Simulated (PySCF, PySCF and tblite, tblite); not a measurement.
# C₅H₆O₃: conformers and averaged spectra

Aim: find the conformers of C₅H₆O₃ (`C=C(C=O)OC(C)=O`), weigh them, and average their properties.

Programs: PySCF 2.14.0 with density-fitted response routines of our own, and tblite 0.8.0. All values are computed, except where a source is named. Atoms count from 0 throughout.

## (1) The molecule as given

14 atoms, charge 0, multiplicity 1; geometry from: MMFF94s geometry.

Bonds of the start (Å): C0–C1 1.34, C0–H8 1.09, C0–H9 1.08, C1–C2 1.48, C1–O4 1.42, C2–H10 1.10, C2–O3 1.24, C5–C6 1.50, C5–O7 1.21, C6–H11 1.10, C6–H12 1.10, C6–H13 1.10, O4–C5 1.37.

## (2) GFN2-xTB relaxation, conformer 1

The job: settings as JSON, then the geometry in Å.

```
{"job": {"xc": "GFN2-xTB", "basis": "xTB", "kind": "relax"}, "charge": 0, "multiplicity": 1}
C     -1.907000    -0.914100     0.981600
C     -1.148000    -0.114500     0.218400
C     -1.725300     0.549900    -0.966800
O     -2.891600     0.389800    -1.349900
O      0.187100     0.130200     0.626800
C      1.129600     0.021500    -0.366600
C      2.489000     0.310800     0.210500
O      0.942200    -0.257200    -1.532500
H     -2.948500    -1.106200     0.725200
H     -1.530100    -1.390500     1.878400
H     -1.068800     1.254600    -1.494000
H      2.712200    -0.419600     1.002200
H      2.510400     1.327900     0.618600
H      3.248300     0.217100    -0.574000
```

On the command line:

```bash
OMP_NUM_THREADS=1 python ens_run.py task.json out
```

This one command runs the whole study; its stages follow in the order run.

Log:

```text
step      E/eV     max force
  0    -705.07471    2.588
  1    -705.14274    3.000
  2    -705.20745    0.368
  3    -705.21455    0.208
  4    -705.21867    0.187
  5    -705.22095    0.169
  6    -705.22345    0.148
  7    -705.22454    0.135
  8    -705.22540    0.085
  9    -705.22627    0.088
 10    -705.22695    0.081
 11    -705.22757    0.072
 12    -705.22836    0.083
 13    -705.22914    0.097
 14    -705.22978    0.085
 15    -705.23023    0.051
 16    -705.23058    0.052
 17    -705.23091    0.053
 18    -705.23122    0.059
 19    -705.23150    0.044
 20    -705.23171    0.039
 21    -705.23171    0.039
 22    -705.23180    0.029
 23    -705.23202    0.041
 24    -705.23208    0.047
 25    -705.23218    0.030
 26    -705.23237    0.031
 27    -705.23244    0.047
 28    -705.23257    0.038
 29    -705.23268    0.038
 30    -705.23274    0.034
 31    -705.23280    0.028
 32    -705.23290    0.024
 33    -705.23296    0.023
 34    -705.23306    0.028
 35    -705.23317    0.034
 36    -705.23330    0.036
 37    -705.23341    0.037
 38    -705.23353    0.032
 39    -705.23368    0.037
 40    -705.23387    0.038
 41    -705.23405    0.034
 42    -705.23415    0.023
 43    -705.23420    0.017
 44    -705.23423    0.015
 45    -705.23426    0.016
 46    -705.23429    0.014
 47    -705.23432    0.016
 48    -705.23435    0.018
 49    -705.23438    0.014
 50    -705.23441    0.012
 51    -705.23443    0.012
 52    -705.23444    0.013
 53    -705.23445    0.011
 54    -705.23446    0.009
 55    -705.23448    0.011
 56    -705.23449    0.011
 57    -705.23450    0.008
 58    -705.23451    0.006
 59    -705.23451    0.007
 60    -705.23452    0.007
 61    -705.23452    0.007
 62    -705.23453    0.005
 63    -705.23453    0.004
```

Hardware: 1 thread of AMD EPYC 7B13, shared host.

The energy fell by 0.160 eV, and the atoms moved 0.07 Å (root mean square).

GFN2-xTB relaxation, conformer 2:

The job: settings as JSON, then the geometry in Å.

```
{"job": {"xc": "GFN2-xTB", "basis": "xTB", "kind": "relax"}, "charge": 0, "multiplicity": 1}
C     -1.862700     0.228400     1.294300
C     -1.131400     0.216500     0.173400
C     -1.705800    -0.258900    -1.100000
O     -1.144300    -0.098900    -2.186400
O      0.192600     0.676300     0.193700
C      1.078100    -0.339700    -0.059900
C      2.446600     0.243100    -0.296700
O      0.847800    -1.535400    -0.038600
H     -2.896500    -0.111300     1.310800
H     -1.456600     0.588200     2.234700
H     -2.715000    -0.722700    -1.035000
H      2.399900     0.968800    -1.101900
H      3.127400    -0.557300    -0.578300
H      2.819300     0.702300     0.622600
```

Log:

```text
step      E/eV     max force
  0    -705.02019    2.473
  1    -705.08011    3.012
  2    -705.15587    0.417
  3    -705.16484    0.287
  4    -705.16982    0.204
  5    -705.17203    0.183
  6    -705.17376    0.150
  7    -705.17474    0.118
  8    -705.17548    0.069
  9    -705.17640    0.096
 10    -705.17690    0.086
 11    -705.17770    0.075
 12    -705.17873    0.101
 13    -705.18029    0.156
 14    -705.18203    0.156
 15    -705.18342    0.095
 16    -705.18434    0.065
 17    -705.18503    0.067
 18    -705.18568    0.069
 19    -705.18647    0.084
 20    -705.18741    0.086
 21    -705.18835    0.080
 22    -705.18917    0.088
 23    -705.18987    0.069
 24    -705.19049    0.067
 25    -705.19108    0.063
 26    -705.19166    0.073
 27    -705.19227    0.061
 28    -705.19279    0.049
 29    -705.19314    0.048
 30    -705.19334    0.041
 31    -705.19353    0.041
 32    -705.19380    0.053
 33    -705.19413    0.068
 34    -705.19443    0.056
 35    -705.19463    0.032
 36    -705.19463    0.032
 37    -705.19470    0.029
 38    -705.19493    0.050
 39    -705.19500    0.038
 40    -705.19511    0.043
 41    -705.19526    0.054
 42    -705.19535    0.030
 43    -705.19547    0.036
 44    -705.19560    0.063
 45    -705.19575    0.049
 46    -705.19590    0.030
 47    -705.19601    0.029
 48    -705.19613    0.041
 49    -705.19630    0.044
 50    -705.19648    0.036
 51    -705.19662    0.027
 52    -705.19672    0.026
 53    -705.19683    0.032
 54    -705.19696    0.039
 55    -705.19713    0.039
 56    -705.19729    0.033
 57    -705.19742    0.032
 58    -705.19755    0.031
 59    -705.19768    0.033
 60    -705.19780    0.030
 61    -705.19789    0.024
 62    -705.19795    0.015
 63    -705.19798    0.012
 64    -705.19801    0.012
 65    -705.19803    0.017
 66    -705.19806    0.016
 67    -705.19810    0.014
 68    -705.19813    0.017
 69    -705.19816    0.015
 70    -705.19819    0.015
 71    -705.19822    0.012
 72    -705.19824    0.013
 73    -705.19827    0.014
 74    -705.19830    0.013
 75    -705.19833    0.016
 76    -705.19836    0.015
 77    -705.19840    0.014
 78    -705.19843    0.017
 79    -705.19848    0.017
 80    -705.19852    0.017
 81    -705.19854    0.013
 82    -705.19857    0.013
 83    -705.19859    0.017
 84    -705.19863    0.023
 85    -705.19868    0.025
 86    -705.19872    0.022
 87    -705.19877    0.023
 88    -705.19882    0.026
 89    -705.19888    0.026
 90    -705.19896    0.025
 91    -705.19906    0.032
 92    -705.19915    0.026
 93    -705.19921    0.018
 94    -705.19924    0.015
 95    -705.19926    0.015
 96    -705.19929    0.013
 97    -705.19931    0.014
 98    -705.19935    0.018
 99    -705.19940    0.020
100    -705.19946    0.019
101    -705.19952    0.024
102    -705.19959    0.025
103    -705.19968    0.027
104    -705.19977    0.029
105    -705.19988    0.029
106    -705.19996    0.023
107    -705.20005    0.022
108    -705.20010    0.026
109    -705.20018    0.024
110    -705.20025    0.020
111    -705.20033    0.021
112    -705.20041    0.028
113    -705.20050    0.032
114    -705.20055    0.021
115    -705.20060    0.021
116    -705.20063    0.016
117    -705.20066    0.011
118    -705.20068    0.008
119    -705.20069    0.008
120    -705.20069    0.009
121    -705.20070    0.008
122    -705.20071    0.007
123    -705.20072    0.007
124    -705.20072    0.006
125    -705.20073    0.006
126    -705.20074    0.007
127    -705.20074    0.004
128    -705.20075    0.005
129    -705.20075    0.002
```

Gain 0.181 eV; displacement 0.22 Å root mean square.

## (3) Shieldings, conformer 1: mPW1PW91/pcSseg-1 in dimethylsulfoxide

The job: settings as JSON, then the geometry in Å.

```
{"job": {"xc": "mPW1PW91", "basis": "pcSseg-1", "solvent": "dimethylsulfoxide", "kind": "nmr", "pop": true}, "charge": 0, "multiplicity": 1}
C     -1.913998    -0.917821     0.997669
C     -1.150911    -0.145537     0.228120
C     -1.693914     0.562883    -0.954094
O     -2.781459     0.353620    -1.417860
O      0.171507     0.093027     0.571150
C      1.124528    -0.014475    -0.383983
C      2.470682     0.323528     0.188234
O      0.898235    -0.350889    -1.511627
H     -2.951808    -1.044265     0.746281
H     -1.529164    -1.411168     1.872325
H     -1.021753     1.336476    -1.365758
H      2.705760    -0.371260     0.991130
H      2.447658     1.326786     0.606734
H      3.223957     0.258624    -0.590486
```

Log:

```text
coarse grid: 12408 points
cycle   1  E = -419.3330126965  dE =  1.441e+00  |g| = 1.133e+00  |ddm| = 3.410e+00
cycle   2  E = -418.7604626512  dE =  5.726e-01  |g| = 2.081e+00  |ddm| = 2.356e+00
cycle   3  E = -419.5603059233  dE = -7.998e-01  |g| = 2.263e-01  |ddm| = 1.764e+00
cycle   4  E = -419.5688797320  dE = -8.574e-03  |g| = 9.558e-02  |ddm| = 2.061e-01
cycle   5  E = -419.5703016690  dE = -1.422e-03  |g| = 2.379e-02  |ddm| = 6.383e-02
cycle   6  E = -419.5704141339  dE = -1.125e-04  |g| = 7.032e-03  |ddm| = 1.810e-02
cycle   7  E = -419.5704221254  dE = -7.991e-06  |g| = 3.136e-03  |ddm| = 5.789e-03
final grid: 121896 points
cycle   8  E = -419.6521698764  dE = -1.708e-05  |g| = 1.262e-02  |ddm| = 2.356e-02
cycle   9  E = -419.6521044827  dE =  6.539e-05  |g| = 2.286e-02  |ddm| = 2.416e-02
cycle  10  E = -419.6521985607  dE = -9.408e-05  |g| = 1.473e-03  |ddm| = 1.613e-02
cycle  11  E = -419.6521989614  dE = -4.007e-07  |g| = 2.739e-04  |ddm| = 1.070e-03
cycle  12  E = -419.6521989728  dE = -1.143e-08  |g| = 1.283e-04  |ddm| = 2.613e-04
cycle  13  E = -419.6521989764  dE = -3.595e-09  |g| = 2.141e-05  |ddm| = 9.837e-05
cycle  14  E = -419.6521989765  dE = -7.697e-11  |g| = 1.064e-05  |ddm| = 2.062e-05
converged SCF energy = -419.6521989765

GIAO shielding tensors (ppm)
atom      isotropic    diamagn.    paramagn.     s11        s22        s33       span
  0 C       63.207     253.484    -190.277    -38.724     53.894    174.452    213.176
  1 C       26.315     256.638    -230.323    -82.357     65.544     95.757    178.114
  2 C       -8.646     248.832    -257.478    -93.999    -25.428     93.489    187.488
  3 O     -268.258     398.400    -666.658   -818.769   -370.262    384.258   1203.027
  4 O       87.737     406.516    -318.779    -67.123    139.913    190.422    257.546
  5 C        6.052     251.180    -245.128   -100.651     50.782     68.025    168.677
  6 C      162.032     249.335     -87.303    141.557    151.463    193.077     51.521
  7 O      -94.615     405.203    -499.818   -359.772   -197.938    273.865    633.637
  8 H       25.158      29.838      -4.680     23.009     24.269     28.197      5.188
  9 H       25.722      30.716      -4.993     23.316     24.506     29.345      6.029
 10 H       22.216      29.763      -7.547     20.108     21.015     25.525      5.418
 11 H       29.062      28.439       0.623     25.386     27.934     33.865      8.479
 12 H       29.032      28.649       0.383     25.655     27.807     33.634      7.978
 13 H       29.633      27.363       2.270     25.678     28.008     35.212      9.534
```

It took 17 s on 1 thread of AMD EPYC 7B13, shared host; peak memory 0.84 GiB.

This run: HOMO -7.94 eV, LUMO -2.02 eV; dipole 5.26 D.

## (4) Single-point energy, conformer 1: B3LYP/def2-SVP in dimethylsulfoxide

The job, as its differences from that of step 3:

```diff
@@ -1,2 +1,2 @@
-{"job": {"xc": "mPW1PW91", "basis": "pcSseg-1", "solvent": "dimethylsulfoxide", "kind": "nmr", "pop": true}, "charge": 0, "multiplicity": 1}
+{"job": {"xc": "B3LYP", "basis": "def2-SVP", "solvent": "dimethylsulfoxide", "kind": "sp"}, "charge": 0, "multiplicity": 1}
 C     -1.913998    -0.917821     0.997669
```

Log:

```text
coarse grid: 12408 points
cycle   1  E = -419.1263186106  dE =  1.371e+00  |g| = 1.182e+00  |ddm| = 4.156e+00
cycle   2  E = -418.3526417505  dE =  7.737e-01  |g| = 2.303e+00  |ddm| = 3.268e+00
cycle   3  E = -419.3803970347  dE = -1.028e+00  |g| = 2.694e-01  |ddm| = 2.463e+00
cycle   4  E = -419.3934707904  dE = -1.307e-02  |g| = 1.109e-01  |ddm| = 2.996e-01
cycle   5  E = -419.3954776682  dE = -2.007e-03  |g| = 3.104e-02  |ddm| = 8.933e-02
cycle   6  E = -419.3956803289  dE = -2.027e-04  |g| = 9.208e-03  |ddm| = 2.941e-02
cycle   7  E = -419.3956949923  dE = -1.466e-05  |g| = 3.783e-03  |ddm| = 9.803e-03
cycle   8  E = -419.3956976133  dE = -2.621e-06  |g| = 8.418e-04  |ddm| = 3.611e-03
final grid: 121896 points
cycle   9  E = -419.4879135414  dE = -3.405e-05  |g| = 6.156e-03  |ddm| = 2.741e-02
cycle  10  E = -419.4879011420  dE =  1.240e-05  |g| = 1.000e-02  |ddm| = 1.329e-02
cycle  11  E = -419.4879218953  dE = -2.075e-05  |g| = 1.466e-03  |ddm| = 8.812e-03
cycle  12  E = -419.4879223139  dE = -4.186e-07  |g| = 2.624e-04  |ddm| = 1.382e-03
cycle  13  E = -419.4879223249  dE = -1.092e-08  |g| = 1.206e-04  |ddm| = 3.134e-04
cycle  14  E = -419.4879223277  dE = -2.875e-09  |g| = 2.931e-05  |ddm| = 1.126e-04
cycle  15  E = -419.4879223279  dE = -1.970e-10  |g| = 7.789e-06  |ddm| = 3.052e-05
converged SCF energy = -419.4879223279
```

Wall time 6.7 s (1 thread of AMD EPYC 7B13, shared host); peak memory 0.6 GiB.

In short: HOMO -7.42 eV, LUMO -2.01 eV; dipole 4.89 D.

## (5) Shieldings, conformer 2: mPW1PW91/pcSseg-1 in dimethylsulfoxide

The job: settings as JSON, then the geometry in Å.

```
{"job": {"xc": "mPW1PW91", "basis": "pcSseg-1", "solvent": "dimethylsulfoxide", "kind": "nmr", "pop": false}, "charge": 0, "multiplicity": 1}
C     -1.904943     0.223505     1.358856
C     -1.131454     0.146990     0.279751
C     -1.647091    -0.219583    -1.061252
O     -1.046388    -0.045078    -2.085181
O      0.201367     0.503391     0.326218
C      1.099232    -0.397222    -0.153316
C      2.445031     0.241832    -0.315315
O      0.819707    -1.540415    -0.374493
H     -2.955468     0.006010     1.299302
H     -1.508202     0.526320     2.311996
H     -2.664532    -0.649722    -1.036188
H      2.476679     0.715354    -1.295374
H      3.220778    -0.515951    -0.265621
H      2.594605     1.004096     0.443429
```

Log:

```text
coarse grid: 12408 points
cycle   1  E = -419.3387169715  dE =  1.444e+00  |g| = 1.127e+00  |ddm| = 3.425e+00
cycle   2  E = -418.7857601266  dE =  5.530e-01  |g| = 2.056e+00  |ddm| = 2.233e+00
cycle   3  E = -419.5640778273  dE = -7.783e-01  |g| = 2.141e-01  |ddm| = 1.665e+00
cycle   4  E = -419.5718002280  dE = -7.722e-03  |g| = 9.335e-02  |ddm| = 1.996e-01
cycle   5  E = -419.5731616959  dE = -1.361e-03  |g| = 2.299e-02  |ddm| = 6.137e-02
cycle   6  E = -419.5732656429  dE = -1.039e-04  |g| = 6.889e-03  |ddm| = 1.765e-02
cycle   7  E = -419.5732733586  dE = -7.716e-06  |g| = 3.028e-03  |ddm| = 5.617e-03
final grid: 121896 points
cycle   8  E = -419.6546402263  dE = -1.802e-05  |g| = 1.263e-02  |ddm| = 2.380e-02
cycle   9  E = -419.6545731373  dE =  6.709e-05  |g| = 2.298e-02  |ddm| = 2.358e-02
cycle  10  E = -419.6546688726  dE = -9.574e-05  |g| = 1.449e-03  |ddm| = 1.586e-02
cycle  11  E = -419.6546692516  dE = -3.790e-07  |g| = 2.873e-04  |ddm| = 1.036e-03
cycle  12  E = -419.6546692639  dE = -1.231e-08  |g| = 1.226e-04  |ddm| = 2.475e-04
cycle  13  E = -419.6546692670  dE = -3.072e-09  |g| = 2.477e-05  |ddm| = 9.121e-05
cycle  14  E = -419.6546692670  dE = -9.163e-11  |g| = 1.177e-05  |ddm| = 2.108e-05
converged SCF energy = -419.6546692670

GIAO shielding tensors (ppm)
atom      isotropic    diamagn.    paramagn.     s11        s22        s33       span
  0 C       51.981     254.354    -202.373    -61.398     48.108    169.231    230.629
  1 C       23.999     258.136    -234.137    -77.369     52.063     97.304    174.674
  2 C       -9.570     245.280    -254.850    -95.215    -23.047     89.552    184.767
  3 O     -288.797     403.630    -692.427   -885.433   -370.168    389.210   1274.643
  4 O       85.527     406.757    -321.230    -53.898    102.343    208.137    262.035
  5 C        6.958     251.578    -244.620   -100.147     52.359     68.662    168.810
  6 C      162.539     250.016     -87.477    143.530    151.540    192.547     49.017
  7 O     -101.035     405.715    -506.750   -372.139   -209.546    278.580    650.719
  8 H       25.148      29.431      -4.283     22.073     25.193     28.178      6.105
  9 H       24.857      30.809      -5.952     21.232     24.416     28.921      7.689
 10 H       22.169      27.737      -5.568     20.427     22.201     23.878      3.451
 11 H       28.956      28.406       0.550     25.743     27.270     33.855      8.111
 12 H       29.623      27.505       2.118     25.938     27.745     35.185      9.247
 13 H       29.234      29.463      -0.229     25.101     28.738     33.863      8.762
```

Wall time 15 s (1 thread of AMD EPYC 7B13, shared host); peak memory 0.98 GiB.

Key values: HOMO -8.02 eV, LUMO -1.93 eV; dipole 4.37 D.

## (6) Single-point energy, conformer 2: B3LYP/def2-SVP in dimethylsulfoxide

The job, as its differences from that of step 5:

```diff
@@ -1,2 +1,2 @@
-{"job": {"xc": "mPW1PW91", "basis": "pcSseg-1", "solvent": "dimethylsulfoxide", "kind": "nmr", "pop": false}, "charge": 0, "multiplicity": 1}
+{"job": {"xc": "B3LYP", "basis": "def2-SVP", "solvent": "dimethylsulfoxide", "kind": "sp"}, "charge": 0, "multiplicity": 1}
 C     -1.904943     0.223505     1.358856
```

Log:

```text
coarse grid: 12408 points
cycle   1  E = -419.1320588311  dE =  1.372e+00  |g| = 1.176e+00  |ddm| = 4.160e+00
cycle   2  E = -418.3789027997  dE =  7.532e-01  |g| = 2.279e+00  |ddm| = 3.407e+00
cycle   3  E = -419.3839300930  dE = -1.005e+00  |g| = 2.572e-01  |ddm| = 2.595e+00
cycle   4  E = -419.3959719834  dE = -1.204e-02  |g| = 1.084e-01  |ddm| = 3.017e-01
cycle   5  E = -419.3979046892  dE = -1.933e-03  |g| = 2.968e-02  |ddm| = 9.014e-02
cycle   6  E = -419.3980891213  dE = -1.844e-04  |g| = 8.812e-03  |ddm| = 2.854e-02
cycle   7  E = -419.3981023082  dE = -1.319e-05  |g| = 3.760e-03  |ddm| = 9.504e-03
cycle   8  E = -419.3981049512  dE = -2.643e-06  |g| = 8.240e-04  |ddm| = 3.865e-03
final grid: 121896 points
cycle   9  E = -419.4899299004  dE = -3.526e-05  |g| = 5.847e-03  |ddm| = 2.724e-02
cycle  10  E = -419.4899190303  dE =  1.087e-05  |g| = 9.434e-03  |ddm| = 1.246e-02
cycle  11  E = -419.4899373395  dE = -1.831e-05  |g| = 1.440e-03  |ddm| = 8.597e-03
cycle  12  E = -419.4899377436  dE = -4.041e-07  |g| = 2.474e-04  |ddm| = 1.433e-03
cycle  13  E = -419.4899377531  dE = -9.501e-09  |g| = 1.125e-04  |ddm| = 2.926e-04
cycle  14  E = -419.4899377555  dE = -2.417e-09  |g| = 2.730e-05  |ddm| = 1.039e-04
cycle  15  E = -419.4899377556  dE = -1.671e-10  |g| = 6.591e-06  |ddm| = 2.775e-05
converged SCF energy = -419.4899377556
```

It took 6.5 s on 1 thread of AMD EPYC 7B13, shared host; peak memory 0.61 GiB.

Key values: HOMO -7.50 eV, LUMO -1.94 eV; dipole 3.99 D.

## (7) Couplings, conformer 1: B3LYP/6-31G*+pcJ-1

The job: settings as JSON, then the geometry in Å.

```
{"job": {"xc": "B3LYP", "basis": {"default": "6-31G*", "H": "pcJ-1"}, "nuclei": ["H", "F", "P", "Si", "B"], "kind": "j"}, "charge": 0, "multiplicity": 1}
C     -1.913998    -0.917821     0.997669
C     -1.150911    -0.145537     0.228120
C     -1.693914     0.562883    -0.954094
O     -2.781459     0.353620    -1.417860
O      0.171507     0.093027     0.571150
C      1.124528    -0.014475    -0.383983
C      2.470682     0.323528     0.188234
O      0.898235    -0.350889    -1.511627
H     -2.951808    -1.044265     0.746281
H     -1.529164    -1.411168     1.872325
H     -1.021753     1.336476    -1.365758
H      2.705760    -0.371260     0.991130
H      2.447658     1.326786     0.606734
H      3.223957     0.258624    -0.590486
```

Log:

```text
coarse grid: 12408 points
cycle   1  E = -419.5625919095  dE =  1.465e+00  |g| = 1.217e+00  |ddm| = 3.667e+00
cycle   2  E = -418.5065973966  dE =  1.056e+00  |g| = 2.591e+00  |ddm| = 3.277e+00
cycle   3  E = -419.8294029559  dE = -1.323e+00  |g| = 3.572e-01  |ddm| = 2.603e+00
cycle   4  E = -419.8527388219  dE = -2.334e-02  |g| = 1.418e-01  |ddm| = 3.823e-01
cycle   5  E = -419.8560277604  dE = -3.289e-03  |g| = 4.294e-02  |ddm| = 1.101e-01
cycle   6  E = -419.8563997270  dE = -3.720e-04  |g| = 1.490e-02  |ddm| = 3.900e-02
cycle   7  E = -419.8564395866  dE = -3.986e-05  |g| = 5.320e-03  |ddm| = 1.380e-02
cycle   8  E = -419.8564450213  dE = -5.435e-06  |g| = 1.188e-03  |ddm| = 4.591e-03
final grid: 121896 points
cycle   9  E = -419.7886181520  dE = -2.730e-05  |g| = 6.848e-03  |ddm| = 2.260e-02
cycle  10  E = -419.7886016710  dE =  1.648e-05  |g| = 1.123e-02  |ddm| = 1.385e-02
cycle  11  E = -419.7886285450  dE = -2.687e-05  |g| = 2.262e-03  |ddm| = 9.602e-03
cycle  12  E = -419.7886295444  dE = -9.994e-07  |g| = 3.722e-04  |ddm| = 1.896e-03
cycle  13  E = -419.7886295681  dE = -2.378e-08  |g| = 1.488e-04  |ddm| = 4.076e-04
cycle  14  E = -419.7886295725  dE = -4.314e-09  |g| = 5.238e-05  |ddm| = 1.487e-04
cycle  15  E = -419.7886295731  dE = -6.393e-10  |g| = 1.318e-05  |ddm| = 4.745e-05
converged SCF energy = -419.7886295731

Indirect spin-spin couplings (Hz)
  i      j    bonds     total        FC       PSO       DSO        SD
  8 H    9 H    2     -2.751    -1.977     2.727    -3.501         -
  8 H   10 H    4     -0.274     0.362     1.164    -1.800         -
  8 H   11 H    6     -0.423    -0.112     0.577    -0.887         -
  8 H   12 H    6     -0.346    -0.009     0.660    -0.998         -
  9 H   10 H    4      1.913     2.539     1.244    -1.870         -
  9 H   12 H    6     -0.223    -0.044     0.378    -0.557         -
  9 H   13 H    6     -0.186     0.092     0.592    -0.870         -
 10 H   11 H    6     -0.312    -0.023     0.684    -0.973         -
 10 H   13 H    6     -0.153    -0.038     0.278    -0.393         -
 11 H   12 H    2    -19.496   -19.134     2.131    -2.492         -
 11 H   13 H    2    -14.047   -13.519     2.188    -2.716         -
 12 H   13 H    2    -13.379   -12.838     2.194    -2.736         -
```

Run time: 14 s. Hardware: 1 thread of AMD EPYC 7B13, shared host; peak memory 0.84 GiB.

In short: HOMO -7.16 eV, LUMO -1.84 eV; dipole 3.91 D.

[end of part 1 of 2]
